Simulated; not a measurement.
# B3LYP/6-31G(d) (spherical functions) run of GeHSCl2F (SMILES [F][Ge]([SH])([Cl])[Cl])

Aim: the vertical ionisation energy of GeHSCl2F at B3LYP/6-31G* (spherical functions), from 2 runs. 

Program for the calculation: unnamed code.

72 further runs of the same task are left out: 72 set aside as unsound or not needed. Runs told in other sessions of the task aren't counted.

## (1) The system as given

The species is GeHSCl2F (6 atoms), meant as a singlet with charge 0. As SMILES, `[F][Ge]([SH])([Cl])[Cl]`. The coordinates come from a PBE0-D4/def2-TZVP relaxation. This is one conformer, not always the lowest.

Bond lengths: F1–Ge2 1.720 Å, Ge2–S3 2.181 Å, Ge2–Cl4 2.115 Å, Ge2–Cl5 2.121 Å, S3–H6 1.346 Å. Angles: F1–Ge2–S3 111.1°, F1–Ge2–Cl4 107.1°, F1–Ge2–Cl5 104.8°, S3–Ge2–Cl4 109.1°, S3–Ge2–Cl5 113.6°, Cl4–Ge2–Cl5 110.9°, Ge2–S3–H6 92.1°.

## (2) The energy at B3LYP/6-31G(d) (spherical functions)

input.yaml

```yaml
basis:
  gaussian:
    orbitals: 6-31G_st_-spherical.json
crystal:
  periodic: [false, false, false]
  atoms:
    - {symbol: F, position_ang: [1.026900, -1.407000, -0.691200]}
    - {symbol: Ge, position_ang: [-0.148100, -0.195600, -0.359900]}
    - {symbol: S, position_ang: [-0.244400, 0.240000, 1.774800]}
    - {symbol: Cl, position_ang: [-2.016500, -0.953000, -0.997700]}
    - {symbol: Cl, position_ang: [0.438900, 1.465300, -1.540500]}
    - {symbol: H, position_ang: [0.985300, 0.786300, 1.768500]}
hamiltonian:
  xc: {name: B3LYP}
accuracy: high
output: {orbitals: {seedname: orbitals}}
```

The basis set 6-31G* is read from a file made from the Basis Set Exchange's data (not shown).

Command:

```
dft run input.yaml --threads 1 --pin off --max-ram 2610MiB --events-out events.jsonl --progress --plain --runs-dir runs
```

Log:

```text
Warning: RAYON_NUM_THREADS=1 ignored (pool sized by the plan → 1); use --threads N
Functional definition: B3LYP
  name "B3LYP"
  parameter a0 = 0.2
  parameter ax = 0.72
  parameter ac = 0.81
  exchange = (1 - a0 - ax)*slater_x + ax*b88_x + a0*exact_x
  correlation = (1 - ac)*vwn_rpa_c + ac*lyp_c
2089 factors; integrals over basis functions are off by at most 7.6e-9 eV
mean field evaluation 1: about -95126.1848 eV, gradient 3.8e1 eV
mean field evaluation 2: about -95121.3334 eV, gradient 7.0e1 eV
mean field evaluation 4: about -95128.7297 eV, gradient 2.1e0 eV
mean field evaluation 8: about -95128.8622 eV, gradient 3.3e-1 eV
mean field evaluation 16: about -95128.8625 eV, gradient 4.9e-5 eV
mean field -95128.86246582 eV, -3495.9212149599 hartree, gradient 5.2e-8 eV, S^2 0.000000; 0 other end points of the search recorded, 0 dependent functions left out
reference -95128.86250653 eV, -3495.9212164562 hartree; 46, 46 occupied and 56, 56 virtual orbitals, 2089 factors
Total energy: -95128.86250653 eV, -3495.9212164562 hartree
```

It took 16 s on 1 thread of Arm Neoverse V2, shared host; peak memory 0.44 GiB.

## (3) The doublet cation at the same level

run.yaml

```yaml
crystal:
  periodic: [false, false, false]
  atoms:
    - {symbol: F, position_ang: [1.026900, -1.407000, -0.691200]}
    - {symbol: Ge, position_ang: [-0.148100, -0.195600, -0.359900]}
    - {symbol: S, position_ang: [-0.244400, 0.240000, 1.774800]}
    - {symbol: Cl, position_ang: [-2.016500, -0.953000, -0.997700]}
    - {symbol: Cl, position_ang: [0.438900, 1.465300, -1.540500]}
    - {symbol: H, position_ang: [0.985300, 0.786300, 1.768500]}
basis:
  gaussian: {orbitals: 6-31G_st_-spherical.json}
total_charge: 1
magnetization: {spin_polarized: true, initial_magnetization: 1}
hamiltonian: {xc: {name: B3LYP}}
accuracy: high
output: {orbitals: {seedname: orbitals}}
```

The basis set 6-31G* is read from a file made from the Basis Set Exchange's data (not shown).

Command:

```
dft run run.yaml --threads 1 --pin off --max-ram 2610MiB --events-out events.jsonl --progress --plain --runs-dir runs
```

Log (excerpt; [...] marks lines left out):

```text
Warning: RAYON_NUM_THREADS=1 ignored (pool sized by the plan → 1); use --threads N
[... 7 set-up lines as earlier in the session ...]
2089 factors; integrals over basis functions are off by at most 7.6e-9 eV
mean field evaluation 1: about -95111.1801 eV, gradient 4.3e1 eV
mean field evaluation 2: about -95040.9097 eV, gradient 1.4e2 eV
mean field evaluation 4: about -95116.0534 eV, gradient 1.7e1 eV
mean field evaluation 8: about -95118.0471 eV, gradient 8.5e-1 eV
mean field evaluation 16: about -95118.1879 eV, gradient 2.9e-2 eV
mean field evaluation 32: about -95118.1880 eV, gradient 9.5e-5 eV
mean field evaluation 64: about -95117.3409 eV, gradient 7.4e0 eV
mean field -95118.18800235 eV, -3495.5289356628 hartree, gradient 7.7e-8 eV, S^2 0.754271; 9 other end points of the search recorded, 0 dependent functions left out
reference -95118.18804292 eV, -3495.5289371536 hartree; 46, 45 occupied and 56, 57 virtual orbitals, 2089 factors
Total energy: -95118.18804292 eV, -3495.5289371536 hartree
```

Run time: 73 s. Hardware: 1 thread of Arm Neoverse V2, shared host; peak memory 0.77 GiB.

## (4) What came out

Level: B3LYP/6-31G* (spherical functions).

| quantity | value |
| --- | --- |
| singlet GeHSCl2F: total energy | -3495.92122 Eh |
| singlet GeHSCl2F: HOMO energy | -8.21 eV |
| singlet GeHSCl2F: LUMO energy | -2.11 eV |
| singlet GeHSCl2F: HOMO–LUMO gap | 6.11 eV |
| doublet cation: total energy | -3495.52894 Eh |
| doublet cation: HOMO energy (highest over α and β) | -14.21 eV |
| doublet cation: LUMO energy (lowest over α and β) | -13.02 eV |
| doublet cation: ⟨S²⟩ | 0.754 |
| vertical ionisation energy (to the doublet cation) | 10.674 eV |

**Reading.** Removing an electron at fixed nuclei costs 10.67 eV (246 kcal/mol). −ε(HOMO) before ionisation, 8.21 eV, is 2.46 eV below this ionisation energy.
